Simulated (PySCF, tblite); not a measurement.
# C₆H₄FO+: diradical character, part 2 of 4

tblite 0.8.0 and PySCF 2.14.0. Atoms count from 0. The steps go on from the part before.

## 8. Diradical character: HF/def2-SVP, geometry of multiplicity 3

The job: settings as JSON, then the geometry in Å.

```
{"job": {"kind": "bs", "xc": "HF", "basis": "def2-SVP", "rks": true, "grid": 1}, "charge": 1, "high_spin_multiplicity": 3}
O     -2.260567    -1.491938    -0.008495
C     -1.231012    -0.804761    -0.005548
C      0.080299    -1.413770    -0.009064
C      1.252444    -0.576594    -0.007448
F      2.394245    -1.158185    -0.009398
C      1.187524     0.827444    -0.002587
C     -0.066449     1.418998     0.000644
C     -1.262699     0.648697    -0.001216
H      0.181090    -2.503929    -0.013057
H      2.112572     1.408544    -0.001140
H     -0.141448     2.510666     0.004881
H     -2.243602     1.133356     0.000373
```

Method: HF/def2-SVP high-spin, broken-symmetry and restricted single points, gas phase.

The log of the run:

```text
high-spin state, multiplicity 3
final grid: 111552 points
cycle   1  E = -402.7890352368  dE =  2.581e+00  |g| = 8.076e-01  |ddm| = 2.788e+00
cycle   2  E = -402.9559713429  dE = -1.669e-01  |g| = 7.037e-01  |ddm| = 1.670e+00
cycle   3  E = -403.1571459125  dE = -2.012e-01  |g| = 1.026e-01  |ddm| = 9.801e-01
cycle   4  E = -403.1710672563  dE = -1.392e-02  |g| = 6.340e-02  |ddm| = 1.888e-01
cycle   5  E = -403.1781831331  dE = -7.116e-03  |g| = 4.663e-02  |ddm| = 1.177e-01
cycle   6  E = -403.1853325781  dE = -7.149e-03  |g| = 3.702e-02  |ddm| = 1.251e-01
cycle   7  E = -403.1914501701  dE = -6.118e-03  |g| = 1.428e-02  |ddm| = 1.802e-01
cycle   8  E = -403.1921262493  dE = -6.761e-04  |g| = 7.275e-03  |ddm| = 4.324e-02
cycle   9  E = -403.1922785414  dE = -1.523e-04  |g| = 3.877e-03  |ddm| = 2.131e-02
cycle  10  E = -403.1923374092  dE = -5.887e-05  |g| = 2.724e-03  |ddm| = 1.306e-02
cycle  11  E = -403.1923773312  dE = -3.992e-05  |g| = 2.153e-03  |ddm| = 1.048e-02
cycle  12  E = -403.1924186572  dE = -4.133e-05  |g| = 1.761e-03  |ddm| = 1.337e-02
cycle  13  E = -403.1924446399  dE = -2.598e-05  |g| = 1.379e-03  |ddm| = 1.009e-02
cycle  14  E = -403.1924717203  dE = -2.708e-05  |g| = 9.942e-04  |ddm| = 1.477e-02
cycle  15  E = -403.1924843624  dE = -1.264e-05  |g| = 6.304e-04  |ddm| = 1.201e-02
cycle  16  E = -403.1924877967  dE = -3.434e-06  |g| = 3.838e-04  |ddm| = 6.421e-03
cycle  17  E = -403.1924887162  dE = -9.194e-07  |g| = 2.461e-04  |ddm| = 2.687e-03
cycle  18  E = -403.1924890539  dE = -3.378e-07  |g| = 1.146e-04  |ddm| = 2.456e-03
cycle  19  E = -403.1924891072  dE = -5.322e-08  |g| = 5.532e-05  |ddm| = 6.096e-04
cycle  20  E = -403.1924891173  dE = -1.016e-08  |g| = 2.490e-05  |ddm| = 3.535e-04
cycle  21  E = -403.1924891189  dE = -1.628e-09  |g| = 1.238e-05  |ddm| = 9.398e-05
converged SCF energy = -403.1924891189

broken-symmetry state, M_S = 0, start: spins of the second site flipped
final grid: 51448 points
cycle   1  E = -403.1507113376  dE = -4.892e-02  |g| = 9.742e-02  |ddm| = 2.732e-01
cycle   2  E = -403.1698708504  dE = -1.916e-02  |g| = 6.035e-02  |ddm| = 1.877e-01
cycle   3  E = -403.1792650715  dE = -9.394e-03  |g| = 4.575e-02  |ddm| = 1.232e-01
cycle   4  E = -403.1860238544  dE = -6.759e-03  |g| = 2.072e-02  |ddm| = 1.648e-01
cycle   5  E = -403.1872979863  dE = -1.274e-03  |g| = 1.044e-02  |ddm| = 6.818e-02
cycle   6  E = -403.1875707399  dE = -2.728e-04  |g| = 5.579e-03  |ddm| = 2.911e-02
cycle   7  E = -403.1876799322  dE = -1.092e-04  |g| = 4.078e-03  |ddm| = 1.735e-02
cycle   8  E = -403.1877580867  dE = -7.815e-05  |g| = 2.708e-03  |ddm| = 1.618e-02
cycle   9  E = -403.1878036688  dE = -4.558e-05  |g| = 1.938e-03  |ddm| = 1.346e-02
cycle  10  E = -403.1878360683  dE = -3.240e-05  |g| = 1.342e-03  |ddm| = 1.399e-02
cycle  11  E = -403.1878517208  dE = -1.565e-05  |g| = 9.708e-04  |ddm| = 1.028e-02
cycle  12  E = -403.1878583472  dE = -6.626e-06  |g| = 7.638e-04  |ddm| = 5.852e-03
cycle  13  E = -403.1878642629  dE = -5.916e-06  |g| = 5.678e-04  |ddm| = 6.825e-03
cycle  14  E = -403.1878677674  dE = -3.505e-06  |g| = 3.790e-04  |ddm| = 6.159e-03
cycle  15  E = -403.1878692830  dE = -1.516e-06  |g| = 2.491e-04  |ddm| = 4.329e-03
cycle  16  E = -403.1878697751  dE = -4.920e-07  |g| = 1.486e-04  |ddm| = 2.411e-03
cycle  17  E = -403.1878699059  dE = -1.309e-07  |g| = 7.444e-05  |ddm| = 1.646e-03
cycle  18  E = -403.1878699289  dE = -2.301e-08  |g| = 2.999e-05  |ddm| = 5.547e-04
cycle  19  E = -403.1878699309  dE = -1.917e-09  |g| = 1.614e-05  |ddm| = 7.939e-05
converged SCF energy = -403.1878699309

<S^2> high spin = 2.2662, broken symmetry = 1.1204
E(HS) - E(BS) = -1013.79 cm-1
J_noodleman = 1013.79 cm-1
J_unprojected = 506.90 cm-1
J_yamaguchi = 884.83 cm-1

restricted closed-shell singlet
final grid: 51448 points
cycle   1  E = -403.0720339692  dE = -6.511e-02  |g| = 3.454e-01  |ddm| = 9.456e-01
cycle   2  E = -403.1009215724  dE = -2.889e-02  |g| = 2.600e-01  |ddm| = 6.581e-01
cycle   3  E = -403.1250573008  dE = -2.414e-02  |g| = 8.770e-02  |ddm| = 2.997e-01
cycle   4  E = -403.1363924758  dE = -1.134e-02  |g| = 7.084e-02  |ddm| = 2.108e-01
cycle   5  E = -403.1464325046  dE = -1.004e-02  |g| = 4.970e-02  |ddm| = 2.693e-01
cycle   6  E = -403.1489109485  dE = -2.478e-03  |g| = 3.975e-02  |ddm| = 1.137e-01
cycle   7  E = -403.1525783862  dE = -3.667e-03  |g| = 1.302e-02  |ddm| = 2.445e-01
cycle   8  E = -403.1529595930  dE = -3.812e-04  |g| = 3.895e-03  |ddm| = 9.281e-02
cycle   9  E = -403.1529740682  dE = -1.448e-05  |g| = 1.850e-03  |ddm| = 1.352e-02
cycle  10  E = -403.1529765207  dE = -2.453e-06  |g| = 6.870e-04  |ddm| = 5.187e-03
cycle  11  E = -403.1529769349  dE = -4.141e-07  |g| = 3.243e-04  |ddm| = 3.566e-03
cycle  12  E = -403.1529769959  dE = -6.106e-08  |g| = 1.775e-04  |ddm| = 1.571e-03
cycle  13  E = -403.1529770351  dE = -3.919e-08  |g| = 5.535e-05  |ddm| = 1.079e-03
cycle  14  E = -403.1529770381  dE = -2.999e-09  |g| = 2.873e-05  |ddm| = 1.734e-04
converged SCF energy = -403.1529770381
```

It took 11 s on 1 thread of Arm Neoverse N1, shared host; peak memory 0.38 GiB.

The high-spin determinant is itself spin-contaminated (⟨S²⟩ 2.27 against 2.00), which the projection doesn't allow for.

In short:

```tsv
quantity	value
J (Yamaguchi)	885 cm⁻¹
low less high spin, projected	5.7 kcal/mol
closed shell less high spin (no spin gap: the broken-symmetry state lies far lower)	24.8 kcal/mol
```

## 9. Diradical character: BHandHLYP/def2-SVP, geometry of multiplicity 3

The job, as its differences from that of step 8:

```diff
@@ -1,2 +1,2 @@
-{"job": {"kind": "bs", "xc": "HF", "basis": "def2-SVP", "rks": true, "grid": 1}, "charge": 1, "high_spin_multiplicity": 3}
+{"job": {"kind": "bs", "xc": "BHandHLYP", "basis": "def2-SVP", "rks": true, "grid": 1}, "charge": 1, "high_spin_multiplicity": 3}
 O     -2.260567    -1.491938    -0.008495
```

Level: BHandHLYP/def2-SVP high-spin, broken-symmetry and restricted single points, gas phase.

The log of the run:

```text
high-spin state, multiplicity 3
final grid: 51448 points
cycle   1  E = -405.1937863021  dE = -1.989e-02  |g| = 6.186e-02  |ddm| = 6.847e-01
cycle   2  E = -405.1964445069  dE = -2.658e-03  |g| = 4.763e-02  |ddm| = 1.171e-01
cycle   3  E = -405.1977436416  dE = -1.299e-03  |g| = 1.883e-02  |ddm| = 5.555e-02
cycle   4  E = -405.1982656542  dE = -5.220e-04  |g| = 1.107e-02  |ddm| = 3.232e-02
cycle   5  E = -405.1985767479  dE = -3.111e-04  |g| = 3.544e-03  |ddm| = 3.935e-02
cycle   6  E = -405.1986158098  dE = -3.906e-05  |g| = 2.669e-03  |ddm| = 1.119e-02
cycle   7  E = -405.1986333614  dE = -1.755e-05  |g| = 1.362e-03  |ddm| = 7.855e-03
cycle   8  E = -405.1986425690  dE = -9.208e-06  |g| = 8.715e-04  |ddm| = 5.844e-03
cycle   9  E = -405.1986476914  dE = -5.122e-06  |g| = 4.226e-04  |ddm| = 5.981e-03
cycle  10  E = -405.1986485883  dE = -8.969e-07  |g| = 2.384e-04  |ddm| = 2.214e-03
cycle  11  E = -405.1986488401  dE = -2.517e-07  |g| = 1.216e-04  |ddm| = 1.495e-03
cycle  12  E = -405.1986488731  dE = -3.305e-08  |g| = 6.809e-05  |ddm| = 3.386e-04
cycle  13  E = -405.1986488875  dE = -1.436e-08  |g| = 3.145e-05  |ddm| = 3.669e-04
cycle  14  E = -405.1986488891  dE = -1.570e-09  |g| = 1.265e-05  |ddm| = 9.136e-05
converged SCF energy = -405.1986488891

broken-symmetry state, M_S = 0, start: spins of the second site flipped
final grid: 51448 points
cycle   1  E = -405.1886833965  dE = -2.763e-02  |g| = 9.076e-02  |ddm| = 3.029e-01
cycle   2  E = -405.1948285916  dE = -6.145e-03  |g| = 9.020e-02  |ddm| = 2.508e-01
cycle   3  E = -405.2005099078  dE = -5.681e-03  |g| = 3.185e-02  |ddm| = 1.273e-01
cycle   4  E = -405.2023465503  dE = -1.837e-03  |g| = 1.956e-02  |ddm| = 7.400e-02
cycle   5  E = -405.2034206611  dE = -1.074e-03  |g| = 9.079e-03  |ddm| = 6.737e-02
cycle   6  E = -405.2037983252  dE = -3.777e-04  |g| = 5.715e-03  |ddm| = 4.010e-02
cycle   7  E = -405.2039667069  dE = -1.684e-04  |g| = 4.111e-03  |ddm| = 2.577e-02
cycle   8  E = -405.2040745131  dE = -1.078e-04  |g| = 2.305e-03  |ddm| = 2.654e-02
cycle   9  E = -405.2041139861  dE = -3.947e-05  |g| = 1.401e-03  |ddm| = 1.878e-02
cycle  10  E = -405.2041230483  dE = -9.062e-06  |g| = 8.510e-04  |ddm| = 6.919e-03
cycle  11  E = -405.2041276441  dE = -4.596e-06  |g| = 7.275e-04  |ddm| = 4.449e-03
cycle  12  E = -405.2041302354  dE = -2.591e-06  |g| = 5.742e-04  |ddm| = 2.547e-03
cycle  13  E = -405.2041342921  dE = -4.057e-06  |g| = 4.404e-04  |ddm| = 5.856e-03
cycle  14  E = -405.2041349888  dE = -6.967e-07  |g| = 3.426e-04  |ddm| = 1.829e-03
cycle  15  E = -405.2041359213  dE = -9.325e-07  |g| = 1.985e-04  |ddm| = 3.288e-03
cycle  16  E = -405.2041361048  dE = -1.835e-07  |g| = 1.256e-04  |ddm| = 1.275e-03
cycle  17  E = -405.2041361667  dE = -6.195e-08  |g| = 7.842e-05  |ddm| = 7.490e-04
cycle  18  E = -405.2041361833  dE = -1.659e-08  |g| = 4.088e-05  |ddm| = 3.347e-04
cycle  19  E = -405.2041361877  dE = -4.347e-09  |g| = 2.952e-05  |ddm| = 1.312e-04
converged SCF energy = -405.2041361877

<S^2> high spin = 2.0722, broken symmetry = 0.6540
E(HS) - E(BS) = 1204.32 cm-1
J_noodleman = -1204.32 cm-1
J_unprojected = -602.16 cm-1
J_yamaguchi = -849.19 cm-1

restricted closed-shell singlet
final grid: 51448 points
cycle   1  E = -405.0896391152  dE =  3.523e-02  |g| = 6.713e-01  |ddm| = 1.238e+00
cycle   2  E = -404.9477801394  dE =  1.419e-01  |g| = 1.033e+00  |ddm| = 1.794e+00
cycle   3  E = -405.1939819024  dE = -2.462e-01  |g| = 1.130e-01  |ddm| = 1.161e+00
cycle   4  E = -405.1966139585  dE = -2.632e-03  |g| = 4.311e-02  |ddm| = 1.403e-01
cycle   5  E = -405.1971494051  dE = -5.354e-04  |g| = 1.332e-02  |ddm| = 5.903e-02
cycle   6  E = -405.1972172718  dE = -6.787e-05  |g| = 7.682e-03  |ddm| = 2.240e-02
cycle   7  E = -405.1972390545  dE = -2.178e-05  |g| = 3.371e-03  |ddm| = 1.424e-02
cycle   8  E = -405.1972432052  dE = -4.151e-06  |g| = 1.248e-03  |ddm| = 5.713e-03
cycle   9  E = -405.1972439325  dE = -7.273e-07  |g| = 6.705e-04  |ddm| = 2.456e-03
cycle  10  E = -405.1972441310  dE = -1.985e-07  |g| = 3.389e-04  |ddm| = 1.362e-03
cycle  11  E = -405.1972441931  dE = -6.214e-08  |g| = 8.548e-05  |ddm| = 1.015e-03
cycle  12  E = -405.1972441965  dE = -3.345e-09  |g| = 2.946e-05  |ddm| = 2.080e-04
converged SCF energy = -405.1972441965
```

Wall time 37 s (1 thread of Arm Neoverse N1, shared host); peak memory 0.51 GiB.

Key values:

```tsv
quantity	value
J (Yamaguchi)	-849 cm⁻¹
low less high spin, projected	-5.0 kcal/mol
closed shell less high spin (no spin gap: the broken-symmetry state lies far lower)	0.9 kcal/mol
```

## 10. Diradical character: PBE0/def2-SVP, geometry of multiplicity 3

The job, as its differences from that of step 9:

```diff
@@ -1,2 +1,2 @@
-{"job": {"kind": "bs", "xc": "BHandHLYP", "basis": "def2-SVP", "rks": true, "grid": 1}, "charge": 1, "high_spin_multiplicity": 3}
+{"job": {"kind": "bs", "xc": "PBE0", "basis": "def2-SVP", "rks": true, "grid": 1}, "charge": 1, "high_spin_multiplicity": 3}
 O     -2.260567    -1.491938    -0.008495
```

Level: PBE0/def2-SVP high-spin, broken-symmetry and restricted single points, gas phase.

The log of the run:

```text
high-spin state, multiplicity 3
final grid: 51448 points
cycle   1  E = -404.9572459159  dE = -3.847e-02  |g| = 1.246e-01  |ddm| = 9.259e-01
cycle   2  E = -404.9539528934  dE =  3.293e-03  |g| = 1.796e-01  |ddm| = 2.620e-01
cycle   3  E = -404.9665247801  dE = -1.257e-02  |g| = 2.624e-02  |ddm| = 1.734e-01
cycle   4  E = -404.9670866757  dE = -5.619e-04  |g| = 1.742e-02  |ddm| = 4.178e-02
cycle   5  E = -404.9674180103  dE = -3.313e-04  |g| = 9.973e-03  |ddm| = 4.473e-02
cycle   6  E = -404.9675138881  dE = -9.588e-05  |g| = 2.916e-03  |ddm| = 1.889e-02
cycle   7  E = -404.9675241528  dE = -1.026e-05  |g| = 1.284e-03  |ddm| = 6.693e-03
cycle   8  E = -404.9675276236  dE = -3.471e-06  |g| = 8.034e-04  |ddm| = 3.814e-03
cycle   9  E = -404.9675288147  dE = -1.191e-06  |g| = 3.577e-04  |ddm| = 2.511e-03
cycle  10  E = -404.9675291326  dE = -3.178e-07  |g| = 3.388e-04  |ddm| = 1.251e-03
cycle  11  E = -404.9675292626  dE = -1.300e-07  |g| = 1.456e-04  |ddm| = 7.395e-04
cycle  12  E = -404.9675293099  dE = -4.733e-08  |g| = 6.921e-05  |ddm| = 5.976e-04
cycle  13  E = -404.9675293202  dE = -1.024e-08  |g| = 3.252e-05  |ddm| = 2.709e-04
cycle  14  E = -404.9675293228  dE = -2.633e-09  |g| = 2.567e-05  |ddm| = 1.200e-04
converged SCF energy = -404.9675293228

broken-symmetry state, M_S = 0, start: spins of the second site flipped
final grid: 51448 points
cycle   1  E = -404.9669552908  dE = -2.131e-02  |g| = 1.209e-01  |ddm| = 4.126e-01
cycle   2  E = -404.9472570970  dE =  1.970e-02  |g| = 2.421e-01  |ddm| = 4.287e-01
cycle   3  E = -404.9762864165  dE = -2.903e-02  |g| = 4.408e-02  |ddm| = 2.911e-01
cycle   4  E = -404.9772678752  dE = -9.815e-04  |g| = 1.627e-02  |ddm| = 5.369e-02
cycle   5  E = -404.9776733584  dE = -4.055e-04  |g| = 7.383e-03  |ddm| = 4.547e-02
cycle   6  E = -404.9777546588  dE = -8.130e-05  |g| = 4.063e-03  |ddm| = 1.746e-02
cycle   7  E = -404.9778182528  dE = -6.359e-05  |g| = 2.451e-03  |ddm| = 2.230e-02
cycle   8  E = -404.9778346870  dE = -1.643e-05  |g| = 1.731e-03  |ddm| = 1.047e-02
cycle   9  E = -404.9778419719  dE = -7.285e-06  |g| = 7.753e-04  |ddm| = 7.413e-03
cycle  10  E = -404.9778435809  dE = -1.609e-06  |g| = 4.557e-04  |ddm| = 3.053e-03
cycle  11  E = -404.9778443101  dE = -7.292e-07  |g| = 3.744e-04  |ddm| = 3.000e-03
cycle  12  E = -404.9778446393  dE = -3.292e-07  |g| = 1.711e-04  |ddm| = 1.178e-03
cycle  13  E = -404.9778448236  dE = -1.843e-07  |g| = 1.472e-04  |ddm| = 1.096e-03
cycle  14  E = -404.9778448705  dE = -4.688e-08  |g| = 8.421e-05  |ddm| = 5.374e-04
cycle  15  E = -404.9778449156  dE = -4.517e-08  |g| = 6.684e-05  |ddm| = 6.781e-04
cycle  16  E = -404.9778449271  dE = -1.144e-08  |g| = 4.455e-05  |ddm| = 2.227e-04
cycle  17  E = -404.9778449375  dE = -1.048e-08  |g| = 3.746e-05  |ddm| = 2.582e-04
cycle  18  E = -404.9778449471  dE = -9.514e-09  |g| = 3.045e-05  |ddm| = 2.774e-04
converged SCF energy = -404.9778449471

<S^2> high spin = 2.0363, broken symmetry = 0.5109
E(HS) - E(BS) = 2264.02 cm-1
J_noodleman = -2264.02 cm-1
J_unprojected = -1132.01 cm-1
J_yamaguchi = -1484.22 cm-1

restricted closed-shell singlet
final grid: 51448 points
cycle   1  E = -404.6642060391  dE =  2.555e-01  |g| = 1.067e+00  |ddm| = 1.660e+00
cycle   2  E = -401.6385882685  dE =  3.026e+00  |g| = 3.173e+00  |ddm| = 3.575e+00
cycle   3  E = -404.8337374422  dE = -3.195e+00  |g| = 6.817e-01  |ddm| = 3.148e+00
cycle   4  E = -404.9361727466  dE = -1.024e-01  |g| = 3.540e-01  |ddm| = 1.156e+00
cycle   5  E = -404.9705801906  dE = -3.441e-02  |g| = 1.250e-01  |ddm| = 4.647e-01
cycle   6  E = -404.9736742476  dE = -3.094e-03  |g| = 5.117e-02  |ddm| = 1.152e-01
cycle   7  E = -404.9742119481  dE = -5.377e-04  |g| = 2.672e-02  |ddm| = 6.409e-02
cycle   8  E = -404.9743475007  dE = -1.356e-04  |g| = 1.487e-02  |ddm| = 2.766e-02
cycle   9  E = -404.9744012444  dE = -5.374e-05  |g| = 5.273e-03  |ddm| = 1.540e-02
cycle  10  E = -404.9744072383  dE = -5.994e-06  |g| = 1.939e-03  |ddm| = 4.910e-03
cycle  11  E = -404.9744081333  dE = -8.950e-07  |g| = 7.300e-04  |ddm| = 2.150e-03
cycle  12  E = -404.9744082780  dE = -1.447e-07  |g| = 2.304e-04  |ddm| = 8.555e-04
cycle  13  E = -404.9744082922  dE = -1.418e-08  |g| = 3.111e-05  |ddm| = 3.250e-04
cycle  14  E = -404.9744082925  dE = -2.717e-10  |g| = 9.521e-06  |ddm| = 4.387e-05
converged SCF energy = -404.9744082925
```

Wall time 37 s (1 thread of Arm Neoverse N1, shared host); peak memory 0.51 GiB.

From this job:

```tsv
quantity	value
J (Yamaguchi)	-1484 cm⁻¹
low less high spin, projected	-8.6 kcal/mol
closed shell less high spin	-4.3 kcal/mol
```

## 11. Diradical character: BHandHLYP/def2-SVP, X2C, geometry of multiplicity 3

The job, as its differences from that of step 10:

```diff
@@ -1,2 +1,2 @@
-{"job": {"kind": "bs", "xc": "PBE0", "basis": "def2-SVP", "rks": true, "grid": 1}, "charge": 1, "high_spin_multiplicity": 3}
+{"job": {"kind": "bs", "xc": "BHandHLYP", "basis": "def2-SVP", "rks": true, "grid": 1, "x2c": true}, "charge": 1, "high_spin_multiplicity": 3}
 O     -2.260567    -1.491938    -0.008495
```

Level: BHandHLYP/def2-SVP high-spin, broken-symmetry and restricted single points, scalar X2C, gas phase.

The log of the run:

```text
high-spin state, multiplicity 3
final grid: 51448 points
cycle   1  E = -405.1234828298  dE =  2.092e+00  |g| = 7.405e-01  |ddm| = 2.989e+00
cycle   2  E = -402.5502269620  dE =  2.573e+00  |g| = 2.004e+00  |ddm| = 2.257e+00
cycle   3  E = -405.3072272009  dE = -2.757e+00  |g| = 4.099e-01  |ddm| = 2.122e+00
cycle   4  E = -405.3903834512  dE = -8.316e-02  |g| = 1.523e-01  |ddm| = 4.593e-01
cycle   5  E = -405.4063470061  dE = -1.596e-02  |g| = 4.539e-02  |ddm| = 1.842e-01
cycle   6  E = -405.4091488814  dE = -2.802e-03  |g| = 2.670e-02  |ddm| = 6.625e-02
cycle   7  E = -405.4106407026  dE = -1.492e-03  |g| = 1.917e-02  |ddm| = 5.886e-02
cycle   8  E = -405.4117095417  dE = -1.069e-03  |g| = 1.173e-02  |ddm| = 7.471e-02
cycle   9  E = -405.4119083985  dE = -1.989e-04  |g| = 3.873e-03  |ddm| = 3.953e-02
cycle  10  E = -405.4119212347  dE = -1.284e-05  |g| = 1.733e-03  |ddm| = 6.789e-03
cycle  11  E = -405.4119243641  dE = -3.129e-06  |g| = 6.819e-04  |ddm| = 3.386e-03
cycle  12  E = -405.4119255398  dE = -1.176e-06  |g| = 4.158e-04  |ddm| = 2.007e-03
cycle  13  E = -405.4119259680  dE = -4.282e-07  |g| = 2.079e-04  |ddm| = 1.397e-03
cycle  14  E = -405.4119260711  dE = -1.030e-07  |g| = 1.184e-04  |ddm| = 6.647e-04
cycle  15  E = -405.4119261087  dE = -3.761e-08  |g| = 6.520e-05  |ddm| = 4.627e-04
cycle  16  E = -405.4119261189  dE = -1.028e-08  |g| = 2.807e-05  |ddm| = 2.087e-04
cycle  17  E = -405.4119261217  dE = -2.796e-09  |g| = 2.125e-05  |ddm| = 9.171e-05
converged SCF energy = -405.4119261217

broken-symmetry state, M_S = 0, start: spins of the second site flipped
final grid: 51448 points
cycle   1  E = -405.4023755511  dE = -2.795e-02  |g| = 9.012e-02  |ddm| = 3.038e-01
cycle   2  E = -405.4084218426  dE = -6.046e-03  |g| = 9.003e-02  |ddm| = 2.493e-01
cycle   3  E = -405.4139875902  dE = -5.566e-03  |g| = 3.166e-02  |ddm| = 1.267e-01
cycle   4  E = -405.4157386976  dE = -1.751e-03  |g| = 1.947e-02  |ddm| = 7.224e-02
cycle   5  E = -405.4167524805  dE = -1.014e-03  |g| = 8.577e-03  |ddm| = 6.585e-02
cycle   6  E = -405.4170890045  dE = -3.365e-04  |g| = 5.396e-03  |ddm| = 3.813e-02
cycle   7  E = -405.4172330027  dE = -1.440e-04  |g| = 3.901e-03  |ddm| = 2.351e-02
cycle   8  E = -405.4173276302  dE = -9.463e-05  |g| = 2.135e-03  |ddm| = 2.498e-02
cycle   9  E = -405.4173611328  dE = -3.350e-05  |g| = 1.280e-03  |ddm| = 1.768e-02
cycle  10  E = -405.4173679241  dE = -6.791e-06  |g| = 7.578e-04  |ddm| = 5.857e-03
cycle  11  E = -405.4173713926  dE = -3.468e-06  |g| = 6.538e-04  |ddm| = 3.773e-03
cycle  12  E = -405.4173733609  dE = -1.968e-06  |g| = 5.236e-04  |ddm| = 2.138e-03
cycle  13  E = -405.4173767225  dE = -3.362e-06  |g| = 4.074e-04  |ddm| = 5.219e-03
cycle  14  E = -405.4173773636  dE = -6.411e-07  |g| = 3.084e-04  |ddm| = 1.774e-03
cycle  15  E = -405.4173781843  dE = -8.207e-07  |g| = 1.809e-04  |ddm| = 3.127e-03
cycle  16  E = -405.4173783382  dE = -1.539e-07  |g| = 1.144e-04  |ddm| = 1.183e-03
cycle  17  E = -405.4173783869  dE = -4.871e-08  |g| = 7.360e-05  |ddm| = 6.479e-04
cycle  18  E = -405.4173784019  dE = -1.500e-08  |g| = 3.844e-05  |ddm| = 3.213e-04
cycle  19  E = -405.4173784059  dE = -3.964e-09  |g| = 2.687e-05  |ddm| = 1.295e-04
converged SCF energy = -405.4173784059

<S^2> high spin = 2.0724, broken symmetry = 0.6547
E(HS) - E(BS) = 1196.64 cm-1
J_noodleman = -1196.64 cm-1
J_unprojected = -598.32 cm-1
J_yamaguchi = -844.10 cm-1

restricted closed-shell singlet
final grid: 51448 points
cycle   1  E = -405.3026546705  dE =  3.535e-02  |g| = 6.715e-01  |ddm| = 1.239e+00
cycle   2  E = -405.1605384907  dE =  1.421e-01  |g| = 1.033e+00  |ddm| = 1.795e+00
cycle   3  E = -405.4071995509  dE = -2.467e-01  |g| = 1.132e-01  |ddm| = 1.160e+00
cycle   4  E = -405.4098348498  dE = -2.635e-03  |g| = 4.323e-02  |ddm| = 1.406e-01
cycle   5  E = -405.4103728758  dE = -5.380e-04  |g| = 1.339e-02  |ddm| = 5.919e-02
cycle   6  E = -405.4104412644  dE = -6.839e-05  |g| = 7.699e-03  |ddm| = 2.248e-02
cycle   7  E = -405.4104631442  dE = -2.188e-05  |g| = 3.385e-03  |ddm| = 1.426e-02
cycle   8  E = -405.4104673312  dE = -4.187e-06  |g| = 1.248e-03  |ddm| = 5.742e-03
cycle   9  E = -405.4104680579  dE = -7.267e-07  |g| = 6.714e-04  |ddm| = 2.452e-03
cycle  10  E = -405.4104682566  dE = -1.987e-07  |g| = 3.402e-04  |ddm| = 1.359e-03
cycle  11  E = -405.4104683193  dE = -6.270e-08  |g| = 8.585e-05  |ddm| = 1.019e-03
cycle  12  E = -405.4104683227  dE = -3.378e-09  |g| = 2.947e-05  |ddm| = 2.092e-04
converged SCF energy = -405.4104683227
```

It took 40 s on 1 thread of Arm Neoverse N1, shared host; peak memory 0.51 GiB.

Key values:

```tsv
quantity	value
J (Yamaguchi)	-844 cm⁻¹
low less high spin, projected	-5.0 kcal/mol
closed shell less high spin (no spin gap: the broken-symmetry state lies far lower)	0.9 kcal/mol
```

(Part 2 of 4 ends here.)
